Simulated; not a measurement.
# Nb2Te3: a trial structure relaxed, part 2 of 2

Where does this trial cell of Nb2Te3 go when cell and atoms are let free?

DFT PBE, scalar-relativistic, plane waves, PAW.

### 4 Spin check on a coarse mesh

Input file input.yaml:

```yaml
crystal:
  lattice:
    - [5.3796732443, 0.0, 0.0]
    - [0.0, 5.3796732443, 0.0]
    - [0.0, 0.0, 5.3728140566]
  atoms:
    - { symbol: Nb, position: [0.0, 0.5, 0.5], spin: 1.0 }
    - { symbol: Nb, position: [0.5, 0.0, 0.5], spin: 1.0 }
    - { symbol: Te, position: [0.0, 0.0, 0.5] }
    - { symbol: Te, position: [0.0, 0.5, 0.0] }
    - { symbol: Te, position: [0.5, 0.0, 0.0] }
basis:
  ecutwfc: 420
kpoints:
  mp_grid: { grid: [4, 4, 4] }
hamiltonian:
  xc: pbe
scf:
  occupations: { method: gaussian, width: 0.1 }
  lower_state_search: "off"
output:
  forces: true
  stress: true
  eigenvalues: true
  populations: true
magnetization:
  spin_polarized: true
```

Run with:

```
$ dft run input.yaml --threads 1 --pin off --max-ram 2560MiB --backend cpu --events-out ev --progress --plain --runs-dir out
```

The program printed (excerpt; [...] marks lines left out):

```text
[...]
SCF converged after 19 iterations
Magnetization: 0.0000 μB (37.0000 up, 37.0000 down)
Absolute magnetization: 0.0000 μB (∫|ρ↑−ρ↓|, with the PAW one-centre terms)
Spin contamination: 0.0000 ħ² per cell (⟨S²⟩ above its minimum at these occupations)
Per-site moments (μB) at R_I (Å): [(6.655719813038894e-6, 1.10814289917375), (6.6557198130877495e-6, 1.10814289917375), (-1.0590492202339033e-6, 1.109557606636875), (-1.9733750673601697e-6, 1.10814289917375), (-1.9733750669380657e-6, 1.10814289917375)]
Free energy (F): -30041.744409 eV
[...]
E sigma→0 (E₀):  -30041.733272 eV
Entropy (-TS):   -0.022274 eV (-4.455 meV/atom)
Fermi energy:    9.295442 eV
[...]
--- Forces (eV/Å), atoms counted from 1 ---
  atom   1  Nb     0.00000000    -0.00000000     0.00000000
  atom   2  Nb     0.00000000     0.00000000     0.00000000
  atom   3  Te    -0.00000000    -0.00000000     0.00000000
  atom   4  Te     0.00000000     0.00000000     0.00000000
  atom   5  Te     0.00000000    -0.00000000     0.00000000
[...]
--- Stress (GPa, compression-positive) ---
       -0.017820       0.000000       0.000000
        0.000000      -0.017820       0.000000
        0.000000       0.000000      -0.044352
  P = ⅓ Tr σ = -0.0267 GPa (-0.267 kbar)
--- Band table (eV; the first three rows and the last of 36) ---
[...]
--- Löwdin populations: 5 sites ---
  site symbol       q [e]    m [muB]
     0     Nb     13.0286     0.0000
     1     Nb     13.0286     0.0000
     2     Te     15.7103    -0.0000
     3     Te     15.9607    -0.0000
     4     Te     15.9607    -0.0000
  spilling = 0.004206 (of n_electrons = 74.000000)
```

Run time: 33 s. Hardware: 1 thread of Intel Xeon Platinum 8259CL at 2.50GHz (Skylake/Cascade Lake), shared host; peak memory 0.56 GiB.

By site:

| atom | Löwdin electrons |
| --- | --- |
| Nb1 | 13.03 |
| Nb2 | 13.03 |
| Te3 | 15.71 |
| Te4 | 15.96 |
| Te5 | 15.96 |

The Löwdin counts miss 0.31 of the 74 electrons, which the atomic orbitals do not span, so they are no charges.

The same cell is solved with trial moments on Nb. The largest site moment that stays is 0.00 μB and the cell's total 0.00 μB. The workflow keeps spin only above 0.25 μB on a site, so the next run goes without spin.

### 5 Full relaxation

The end of the coarse run is made exact in the group found at a tolerance of 0.06 Å and reduced to its primitive cell.

Input file input.yaml:

```yaml
crystal:
  lattice:
    - [5.3796732443, 0.0, 0.0]
    - [0.0, 5.3796732443, 0.0]
    - [0.0, 0.0, 5.3728140566]
  atoms:
    - { symbol: Nb, position: [0.0, 0.5, 0.5] }
    - { symbol: Nb, position: [0.5, 0.0, 0.5] }
    - { symbol: Te, position: [0.0, 0.0, 0.5] }
    - { symbol: Te, position: [0.0, 0.5, 0.0] }
    - { symbol: Te, position: [0.5, 0.0, 0.0] }
basis:
  ecutwfc: 420
kpoints:
  mp_grid: { grid: [8, 8, 8] }
hamiltonian:
  xc: pbe
scf:
  occupations: { method: gaussian, width: 0.1 }
output:
  forces: true
  stress: true
  eigenvalues: true
  write_density: true
  write_potential: true
  elf: true
  volumetric_format: npy
relax:
  adjacent_minimum: "off"
  f_tol: 0.01
  max_steps: 80
  cell: { stress_tol: 0.05 }
```

Run with:

```
$ dft run input.yaml --threads 1 --pin off --max-ram 2560MiB --backend cpu --events-out ev --progress --plain --runs-dir out
```

The program printed:

```text
Warning: RAYON_NUM_THREADS=1 ignored (pool sized by the plan → 1); use --threads N
[... 9 set-up lines as earlier in the session ...]
Crystal: 5 atoms, lattice volume = 155.494 Å³
Basis set: ecut = 420 eV, 2969 PW (Γ), exchange–correlation on 72×72×72 points (8 copies of the dense FFT grid, shifted against one another)
Bands: 45, of which v1, the nominal top of the filled ones, is band 37 counted from 1 (36 counted from 0)
Symmetry: 16 space group operations
Space group: P4/mmm (ITA 123), of the structure as read, at distance tolerance 5.4e-5 Å
k-points: 75 of 512
[... 8 set-up lines as earlier in the session ...]
SCF iter   1: F=—  HF=-30041.756902 eV  |F-HF|=—  |Δ(HF+E_count)|=         —  Δρ=7.43e-3  dr2=7.38e-2  ethr=1.77e-3  ⟨swp⟩=7.3  Hψ=14558  notcnv=0
preconditioner: auto → LDOS  [metal: Δε(μ)=0.005 eV  Ē_g=5.860 eV  σ=0.100 eV  W_gap=0.03  n_scr=32 (ndim 8)  ℏωp=15.8 eV  f_vac=0.035  D(μ)=5.62/eV (n_scr^D=32)  β→1.0]
SCF iter   2: F=—  HF=-30041.752676 eV  |F-HF|=—  |Δ(HF+E_count)|=   4.23e-3  Δρ=2.75e-3  dr2=1.99e-2  ethr=9.98e-5  ⟨swp⟩=2.0  Hψ=5171  notcnv=0  defer=79
SCF iter   3: F=—  HF=-30041.750709 eV  |F-HF|=—  |Δ(HF+E_count)|=   1.97e-3  Δρ=7.84e-4  dr2=2.00e-3  ethr=2.69e-5  ⟨swp⟩=2.1  Hψ=4439  notcnv=0  defer=79
SCF iter   4: F=—  HF=-30041.750487 eV  |F-HF|=—  |Δ(HF+E_count)|=   2.22e-4  Δρ=2.04e-4  dr2=1.57e-4  ethr=2.71e-6  ⟨swp⟩=2.0  Hψ=3876  notcnv=0  defer=79
SCF iter   5: F=—  HF=-30041.750469 eV  |F-HF|=—  |Δ(HF+E_count)|=   1.79e-5  Δρ=4.56e-5  dr2=4.29e-6  ethr=2.13e-7  ⟨swp⟩=2.0  Hψ=4232  notcnv=0  defer=79
SCF iter   6: F=—  HF=-30041.750462 eV  |F-HF|=—  |Δ(HF+E_count)|=   7.27e-6  Δρ=6.92e-6  dr2=1.28e-7  ethr=5.80e-9  ⟨swp⟩=2.0  Hψ=5217  notcnv=0  defer=75
SCF iter   7: F=-30041.750462 eV  HF=-30041.750462 eV  |F-HF|=9.25e-9  |Δ(HF+E_count)|=   5.95e-8  Δρ=2.37e-6  dr2=1.77e-8  ethr=1.35e-10  ⟨swp⟩=14.3  Hψ=23561  notcnv=0
SCF 1 converged in 7 iterations: F = -30041.750462 eV  dr2 = 1.77e-8
relax step   1: F+E_penalty+E_count = -30041.75046223 eV  Δ(F+E_penalty+E_count) = +0.000e0 eV  max|allowed force component| = 2.201e-29 eV/Å  Δτ_max = 0.0000 Å  P = +0.080 GPa  Ω = 155.494 Å³  (7 SCF iters, dr2 threshold 1.00e-7 eV, accepted)
Crystal: 5 atoms, lattice volume = 155.835 Å³
[... 2 set-up lines as earlier in the session ...]
iter 1 solved again at ethr=6.56e-7 eV; its pass at ethr=3.10e-3 eV (dr2=4.85e-4 eV) is discarded
SCF iter   1: F=—  HF=-30041.750486 eV  |F-HF|=—  |Δ(HF+E_count)|=         —  Δρ=3.16e-4  dr2=4.93e-4  ethr=6.56e-7  ⟨swp⟩=2.0  Hψ=14221  notcnv=0
preconditioner: auto → LDOS  [metal: Δε(μ)=0.012 eV  Ē_g=5.866 eV  σ=0.100 eV  W_gap=0.07  n_scr=32 (ndim 8)  ℏωp=15.7 eV  f_vac=0.034  D(μ)=5.57/eV (n_scr^D=32)  β→1.0]
SCF iter   2: F=—  HF=-30041.750436 eV  |F-HF|=—  |Δ(HF+E_count)|=   5.02e-5  Δρ=1.71e-4  dr2=8.00e-5  ethr=6.56e-7  ⟨swp⟩=2.0  Hψ=4190  notcnv=0
SCF iter   3: F=—  HF=-30041.750415 eV  |F-HF|=—  |Δ(HF+E_count)|=   2.05e-5  Δρ=3.01e-5  dr2=2.19e-6  ethr=1.08e-7  ⟨swp⟩=2.0  Hψ=4428  notcnv=0
SCF iter   4: F=-30041.750415 eV  HF=-30041.750415 eV  |F-HF|=1.16e-8  |Δ(HF+E_count)|=   3.75e-7  Δρ=5.32e-6  dr2=5.21e-8  ethr=1.20e-10  ⟨swp⟩=8.7  Hψ=25690  notcnv=0
SCF 2 converged in 4 iterations: F = -30041.750415 eV  dr2 = 5.21e-8
relax step   2: F+E_penalty+E_count = -30041.75041487 eV  Δ(F+E_penalty+E_count) = +4.736e-5 eV  max|allowed force component| = 3.376e-29 eV/Å  Δτ_max = 0.0000 Å  P = -0.098 GPa  Ω = 155.835 Å³  energy of the carried Pulay correction = -4.764e-5 eV  (4 SCF iters, dr2 threshold 8.90e-8 eV, accepted)
Crystal: 5 atoms, lattice volume = 155.629 Å³
iter 1 solved again at ethr=2.21e-7 eV; its pass at ethr=3.10e-3 eV (dr2=1.63e-4 eV) is discarded
SCF iter   1: F=—  HF=-30041.750543 eV  |F-HF|=—  |Δ(HF+E_count)|=         —  Δρ=1.75e-4  dr2=1.63e-4  ethr=2.21e-7  ⟨swp⟩=2.3  Hψ=14266  notcnv=0
preconditioner: auto → LDOS  [metal: Δε(μ)=0.003 eV  Ē_g=5.869 eV  σ=0.100 eV  W_gap=0.01  n_scr=32 (ndim 8)  ℏωp=15.8 eV  f_vac=0.034  D(μ)=5.55/eV (n_scr^D=32)  β→1.0]
SCF iter   2: F=—  HF=-30041.750532 eV  |F-HF|=—  |Δ(HF+E_count)|=   1.15e-5  Δρ=9.03e-5  dr2=2.52e-5  ethr=2.20e-7  ⟨swp⟩=2.0  Hψ=4013  notcnv=0
SCF iter   3: F=—  HF=-30041.750516 eV  |F-HF|=—  |Δ(HF+E_count)|=   1.61e-5  Δρ=1.57e-5  dr2=6.30e-7  ethr=3.41e-8  ⟨swp⟩=2.0  Hψ=4300  notcnv=0
SCF iter   4: F=-30041.750516 eV  HF=-30041.750516 eV  |F-HF|=1.05e-9  |Δ(HF+E_count)|=   1.08e-7  Δρ=2.34e-6  dr2=1.10e-8  ethr=9.14e-11  ⟨swp⟩=10.2  Hψ=23232  notcnv=0
SCF 3 converged in 4 iterations: F = -30041.750516 eV  dr2 = 1.10e-8
relax step   3: F+E_penalty+E_count = -30041.75051566 eV  Δ(F+E_penalty+E_count) = -1.008e-4 eV  max|allowed force component| = 1.246e-29 eV/Å  Δτ_max = 0.0000 Å  P = -0.002 GPa  Ω = 155.629 Å³  energy of the carried Pulay correction = -1.920e-5 eV  (4 SCF iters, dr2 threshold 6.76e-8 eV, accepted)
[... 1 set-up line as earlier in the session ...]
iter 1 solved again at ethr=1.43e-7 eV; its pass at ethr=3.10e-3 eV (dr2=1.06e-4 eV) is discarded
SCF iter   1: F=—  HF=-30041.750397 eV  |F-HF|=—  |Δ(HF+E_count)|=         —  Δρ=7.00e-5  dr2=1.72e-7  ethr=1.43e-7  ⟨swp⟩=3.9  Hψ=23128  notcnv=0
preconditioner: auto → LDOS  [metal: Δε(μ)=0.006 eV  Ē_g=5.870 eV  σ=0.100 eV  W_gap=0.03  n_scr=32 (ndim 8)  ℏωp=15.8 eV  f_vac=0.034  D(μ)=5.55/eV (n_scr^D=32)  β→1.0]
SCF iter   2: F=—  HF=-30041.750537 eV  |F-HF|=—  |Δ(HF+E_count)|=   1.40e-4  Δρ=1.88e-6  dr2=5.13e-9  ethr=2.33e-10  ⟨swp⟩=2.9  Hψ=6558  notcnv=0
SCF iter   3: F=—  HF=-30041.750537 eV  |F-HF|=—  |Δ(HF+E_count)|=   2.31e-9  Δρ=3.79e-7  dr2=2.68e-10  ethr=6.93e-12  ⟨swp⟩=2.0  Hψ=4419  notcnv=0
SCF iter   4: F=—  HF=-30041.750537 eV  |F-HF|=—  |Δ(HF+E_count)|=  4.37e-11  Δρ=2.11e-7  dr2=1.14e-10  ethr=1.00e-12  ⟨swp⟩=9.0  Hψ=18904  notcnv=0
SCF iter   5: F=-30041.750537 eV  HF=-30041.750537 eV  |F-HF|=0.00e0  |Δ(HF+E_count)|=  2.91e-11  Δρ=3.25e-8  dr2=1.92e-12  ethr=1.00e-12  ⟨swp⟩=6.0  Hψ=14637  notcnv=0
SCF 4 converged in 5 iterations: F = -30041.750537 eV  dr2 = 1.92e-12
relax step   4: F+E_penalty+E_count = -30041.75053689 eV  Δ(F+E_penalty+E_count) = -2.123e-5 eV  max|allowed force component| = 5.088e-30 eV/Å  Δτ_max = 0.0000 Å  P = -0.002 GPa  Ω = 155.629 Å³  stress off target by 3.37e-3 GPa  SCF on the basis re-selected at this cell (its energy is not comparable with the rows above)  (5 SCF iters)
basis re-selected at this cell: Δ(F+E_penalty+E_count) = -2.123e-5 eV, ΔP = -0.000 GPa vs the last step (what re-selecting the basis moved, of the pressure what is left beyond the Pulay correction that the steps carried, after the strain that the cell walked since its last selection, with what the two solves' SCF thresholds leave and, on support functions, any second-order correction that the steps lacked; it is no measure of the basis error at this ecutwfc). This SCF's stress stands 3.37e-3 GPa from its target on what of the cell is left free (relax.cell.stress_tol is 5.00e-2 GPa) and its largest allowed force component is 5.09e-30 eV/Å (relax.f_tol is 1.00e-2 eV/Å): within both
SCF converged after 5 iterations
Free energy (F): -30041.750537 eV
Harris-Foulkes:  -30041.750537 eV  (|F-HF|=0.00e0)
Internal energy: -30041.722776 eV  (E = F + TS)
E sigma→0 (E₀):  -30041.736657 eV
Entropy (-TS):   -0.027761 eV (-5.552 meV/atom)
Fermi energy:    9.267858 eV
--- Per-component energies (eV) ---
  E_band       = -1134.589243
  E_kinetic    = 1324.678859
  E_local      = -6430.250244  (includes V_loc(G=0)·N_el)
  E_nonlocal   = -687.179857
  E_hartree    = 3373.584293
  E_xc         = -718.662424
  E_vxc        = -731.458744  (∫ρ·V_xc dr)
  E_paw        = -20136.003665  (= ΣΔE_a)
  E_vpaw       = -1357.547303  (= ΣTr[D̂ρ^β])
  E_aug_tail   = -0.000563  (compensation charges beyond the density's cutoff)
  E_ewald      = -6767.889175
  E_smearing   = -0.027761  (= −TS)
  E_closure    = 0.000000  (closes the sum)
  Σ components = -30041.750537   (vs F -30041.750537, Δ=0.00e0)
--- Forces (eV/Å), atoms counted from 1 ---
  atom   1  Nb    -0.00000000     0.00000000     0.00000000
  atom   2  Nb     0.00000000     0.00000000     0.00000000
  atom   3  Te     0.00000000     0.00000000     0.00000000
  atom   4  Te    -0.00000000     0.00000000     0.00000000
  atom   5  Te     0.00000000     0.00000000     0.00000000
  max |Σ_I F_I| component: 9.66e-30 eV/Å
--- Stress (GPa, compression-positive) ---
       -0.003365       0.000000       0.000000
        0.000000      -0.003365       0.000000
        0.000000       0.000000       0.001284
  P = ⅓ Tr σ = -0.0018 GPa (-0.018 kbar)
--- Band table (eV; the first three rows and the last of 75) ---
  k-point 0: bands = ["-46.0311", "-46.0259", "-27.9051", "-27.8900", "-27.8602", "-27.8602", "-27.8385", "-27.3798", "-27.3776", "-27.3743", "-27.3690", "-27.3396", "-27.3360", "-27.3166", "-27.3166", "-27.3130", "-27.3130", "-22.2063", "-22.2063", "-22.1991", "-22.1894", "-21.9786", "-21.9786", "-3.2237", "-1.7643", "-1.1916", "5.4441", "5.5140", "5.5140", "7.8640", "7.9236", "7.9236", "7.9253", "8.1162", "8.3824", "8.3824", "9.1249", "9.4543", "9.5316", "9.5316", "9.6835", "9.6835", "10.7211", "10.8827", "10.9892"]
  k-point 1: bands = ["-46.0310", "-46.0259", "-27.9051", "-27.8900", "-27.8602", "-27.8602", "-27.8385", "-27.3798", "-27.3776", "-27.3743", "-27.3690", "-27.3425", "-27.3388", "-27.3168", "-27.3168", "-27.3131", "-27.3131", "-22.2061", "-22.2061", "-22.1951", "-22.1853", "-21.9784", "-21.9784", "-3.1770", "-1.7768", "-1.1291", "5.3267", "5.5425", "5.5425", "7.2947", "7.5017", "7.5017", "7.9309", "8.1269", "8.5649", "8.6267", "8.6267", "9.2986", "9.2986", "9.4716", "10.2638", "10.2638", "10.9892", "11.2995", "11.3507"]
  k-point 2: bands = ["-46.0309", "-46.0257", "-27.9051", "-27.8900", "-27.8602", "-27.8602", "-27.8385", "-27.3798", "-27.3776", "-27.3744", "-27.3690", "-27.3493", "-27.3456", "-27.3170", "-27.3170", "-27.3133", "-27.3133", "-22.2056", "-22.2056", "-22.1854", "-22.1755", "-21.9779", "-21.9779", "-3.0556", "-1.8136", "-0.9670", "5.0437", "5.6265", "5.6265", "6.3127", "6.9904", "6.9904", "7.7959", "7.9447", "8.1813", "8.3823", "8.3823", "9.4826", "9.8011", "9.8011", "10.9649", "10.9649", "10.9892", "11.8188", "11.9898"]
  k-point 74: bands = ["-46.0276", "-46.0276", "-27.9303", "-27.8987", "-27.8607", "-27.8607", "-27.8394", "-27.3760", "-27.3760", "-27.3748", "-27.3748", "-27.3564", "-27.3564", "-27.3181", "-27.3160", "-27.3147", "-27.3128", "-22.2363", "-22.1653", "-22.1653", "-22.1177", "-22.0047", "-21.9535", "-2.0228", "-1.2665", "-1.2665", "3.7592", "3.7592", "3.9741", "5.3450", "5.3450", "5.5082", "8.1602", "8.5549", "9.1236", "9.1236", "9.2303", "9.9193", "10.6053", "11.2652", "11.2652", "11.3310", "11.9578", "12.1897", "14.4876"]
--- Relaxed structure (3 steps of the walk, 3 accepted, 1 SCFs on fresh bases) ---
  F+E_penalty+E_count = -30041.75053689 eV   max|allowed force component| = 5.088e-30 eV/Å   (the final SCF, on the basis selected at the relaxed cell)
  cell:  # Å, volume = 155.6290 Å³
    - [5.379920937055126, -1.2042182334473683e-35, 0.0]
    - [-1.2042182334473683e-35, 5.379920937055126, 0.0]
    - [0.0, 0.0, 5.3769849473861795]
  atoms:
    - { symbol: Nb, position: [-2.272469106093921e-37, 0.5, 0.5] }
    - { symbol: Nb, position: [0.5, 1.2236372109736185e-38, 0.5] }
    - { symbol: Te, position: [1.5732478426804052e-37, -2.2724691060939184e-38, 0.5] }
    - { symbol: Te, position: [-3.146495685360812e-37, 0.5, 0.0] }
    - { symbol: Te, position: [0.5, 3.4961063170674575e-39, 0.0] }
```

It took 1.9 min on 1 thread of Intel Xeon Platinum 8259CL at 2.50GHz (Skylake/Cascade Lake), shared host; peak memory 0.71 GiB.

The steps of the relaxation:

```csv
step,energy from step 1 (eV/cell),largest force component (eV/Å),pressure (GPa),volume (Å³)
1,0.0000,0.0000,0.08,155.49
2,0.0000,0.0000,-0.10,155.84
3,-0.0001,0.0000,0.00,155.63
4,-0.0001,0.0000,0.00,155.63
```

Step 1 is the start. Step 4 repeats the geometry before it on a plane-wave basis chosen anew for that cell, so its energy need not be comparable with the rows above.

|  | before | after | change |
| --- | --- | --- | --- |
| a (Å) | 5.380 | 5.380 | 0.0 % |
| b (Å) | 5.380 | 5.380 | 0.0 % |
| c (Å) | 5.373 | 5.377 | +0.1 % |
| volume (Å³/atom) | 31.10 | 31.13 | +0.1 % |
| shortest distance (Å) | 2.686 | 2.688 | +0.1 % |
| space group (0.01 Å) | P4/mmm | P4/mmm | same |

The run keeps the 16 symmetry operations of the start, so it could not have lowered the symmetry.

Density in a lattice plane of the grid's cell (edges 5.38 and 5.38 Å, at 0.000 of the third edge), which holds Nb and Te.

Values in e/Å³, 12 rows by 12 columns:
```
 0.02  0.02  0.06  0.18  0.57  3.42  7.76  3.42  0.57  0.18  0.06  0.02
 0.05  0.05  0.06  0.13  0.32  0.68  0.98  0.68  0.32  0.13  0.06  0.05
 0.20  0.17  0.12  0.12  0.20  0.36  0.45  0.36  0.20  0.12  0.12  0.17
 0.74  0.55  0.31  0.20  0.24  0.62  1.00  0.62  0.24  0.20  0.31  0.55
 7.98  3.41  0.66  0.34  0.61  3.05  4.54  3.05  0.61  0.34  0.66  3.41
16.94  7.75  0.96  0.42  0.98  4.54  4.57  4.54  0.98  0.42  0.96  7.75
 7.98  3.41  0.66  0.34  0.61  3.05  4.54  3.05  0.61  0.34  0.66  3.41
 0.74  0.55  0.31  0.20  0.24  0.62  1.00  0.62  0.24  0.20  0.31  0.55
 0.20  0.17  0.12  0.12  0.20  0.36  0.45  0.36  0.20  0.12  0.12  0.17
 0.05  0.05  0.06  0.13  0.32  0.68  0.98  0.68  0.32  0.13  0.06  0.05
 0.02  0.02  0.06  0.18  0.57  3.42  7.76  3.42  0.57  0.18  0.06  0.02
 0.02  0.02  0.06  0.21  0.75  7.97 16.92  7.97  0.75  0.21  0.06  0.02
```
Columns run along the first of these edges and rows up along the second, over one cell in 12 and 12 even steps from the bottom left corner. Atoms in the plane (fractional): Nb at (0.50, 0.50), Te at (0.00, 0.50), Te at (0.50, 0.00).

ELF in the same plane.

Ten even steps from '0' (0.00) to '9' (0.75):
```
000125876420002467852100
000014787643234678741000
110012588776667788521001
443212367887778876321234
776543345555555554334567
677775322222322222357777
556777422356765322477765
224677523699999632577642
001467524997679942576410
301467525995259952576410
001467524997679942576410
224677523699999632577642
556777422356765322477765
677775322222322222357777
776543345555555554334567
443212367887778876321234
110012588776667788521001
000014787643234678741000
000125876420002467852100
000136876311311367863100
```
Columns run along the first of these edges and rows up along the second, over one cell in 24 and 20 even steps from the bottom left corner. Atoms in the plane (fractional): Nb at (0.50, 0.50), Te at (0.00, 0.50), Te at (0.50, 0.00).

Both are smooth fields of the valence electrons: close to the nuclei they are not physical.

Outside the cores ELF peaks at 0.69 beside Te, off the lines to its neighbours, 1.3 Å from Te.

### 6 Changing settings: ecutrho_ratio 8

Input file input.yaml:

```yaml
crystal:
  lattice:
    - [5.3799209371, 0.0, 0.0]
    - [0.0, 5.3799209371, 0.0]
    - [0.0, 0.0, 5.3769849474]
  atoms:
    - { symbol: Nb, position: [0.0, 0.5, 0.5] }
    - { symbol: Nb, position: [0.5, 0.0, 0.5] }
    - { symbol: Te, position: [0.0, 0.0, 0.5] }
    - { symbol: Te, position: [0.0, 0.5, 0.0] }
    - { symbol: Te, position: [0.5, 0.0, 0.0] }
basis:
  ecutwfc: 420
  ecutrho_ratio: 8
kpoints:
  mp_grid: { grid: [8, 8, 8] }
hamiltonian:
  xc: pbe
scf:
  occupations: { method: gaussian, width: 0.1 }
output:
  forces: true
  eigenvalues: true
  stress: true
```

Run with:

```
$ dft run input.yaml --threads 1 --pin off --max-ram 2560MiB --backend cpu --events-out ev --progress --plain --runs-dir out
```

The program printed (excerpt; [...] marks lines left out):

```text
Warning: RAYON_NUM_THREADS=1 ignored (pool sized by the plan → 1); use --threads N
[...]
[... 4 set-up lines as earlier in the session ...]
[...]
Crystal: 5 atoms, lattice volume = 155.629 Å³
Basis set: ecut = 420 eV, 2969 PW (Γ), exchange–correlation on 108×108×108 points (8 copies of the dense FFT grid, shifted against one another)
Bands: 45, of which v1, the nominal top of the filled ones, is band 37 counted from 1 (36 counted from 0)
[... 2 set-up lines as earlier in the session ...]
k-points: 75 of 512
[...]
SCF iter   1: F=—  HF=-30041.757101 eV  |F-HF|=—  |Δ(HF+E_count)|=         —  Δρ=7.42e-3  dr2=7.35e-2  ethr=1.77e-3  ⟨swp⟩=7.3  Hψ=14465  notcnv=0
[...]
SCF iter   7: F=-30041.750530 eV  HF=-30041.750530 eV  |F-HF|=6.58e-9  |Δ(HF+E_count)|=   6.75e-8  Δρ=2.87e-6  dr2=2.50e-8  ethr=1.35e-10  ⟨swp⟩=10.2  Hψ=13662  notcnv=0
[...]
SCF converged after 7 iterations
Free energy (F): -30041.750530 eV
[...]
E sigma→0 (E₀):  -30041.736650 eV
Entropy (-TS):   -0.027760 eV (-5.552 meV/atom)
Fermi energy:    9.267836 eV
[...]
--- Forces (eV/Å), atoms counted from 1 ---
  atom   1  Nb     0.00000000    -0.00000000     0.00000000
  atom   2  Nb     0.00000000    -0.00000000     0.00000000
  atom   3  Te    -0.00000000     0.00000000     0.00000000
  atom   4  Te     0.00000000     0.00000000     0.00000000
  atom   5  Te     0.00000000     0.00000000     0.00000000
[...]
--- Stress (GPa, compression-positive) ---
       -0.003579       0.000000       0.000000
        0.000000      -0.003579       0.000000
        0.000000       0.000000       0.001089
  P = ⅓ Tr σ = -0.0020 GPa (-0.020 kbar)
--- Band table (eV; the first three rows and the last of 75) ---
[...]
```

It took 26 s on 1 thread of Intel Xeon Platinum 8259CL at 2.50GHz (Skylake/Cascade Lake), shared host; peak memory 0.78 GiB.

| run | ending | energy change | pressure (GPa) | gap (eV) | force (eV/Å) | cycles | time |
| --- | --- | --- | --- | --- | --- | --- | --- |
| step 5 | converged | 0 | 0.0 | 0.00 | 0.00 | - | 1.9 min |
| variant | converged | 0.0 meV/atom | 0.0 | 0.00 | 0.00 | 7 | 26 s |

Changing the numerical grids hardly moves the energy: 0.0 meV/atom.

### 7 What came out

The summary covers parts 1 to 2. Changes of volume or cell count from the first structure of part 1.

```
                              quantity                                                                      value
symmetry at the end (tolerance 0.05 Å)                                               space group P4/mmm (No. 123)
                     conventional cell  a = 5.380 Å, b = 5.380 Å, c = 5.377 Å, α = 90.00°, β = 90.00°, γ = 90.00°
                                volume                                                              31.13 Å³/atom
              energy over the elements                                                              +0.54 eV/atom
                       gap on the mesh                                                               none (metal)
```

**Reading.** The symmetry goes from space group P4mm (No. 99) to space group P4/mmm (No. 123), and the volume per atom shrinks by 2.0 % from the first guess. With a positive formation energy it can't be a ground state. No finished test with a distortion of lower symmetry is shown, so the end may be a saddle point. Spin-orbit coupling is left out for Te. Other magnetic orders were not searched.
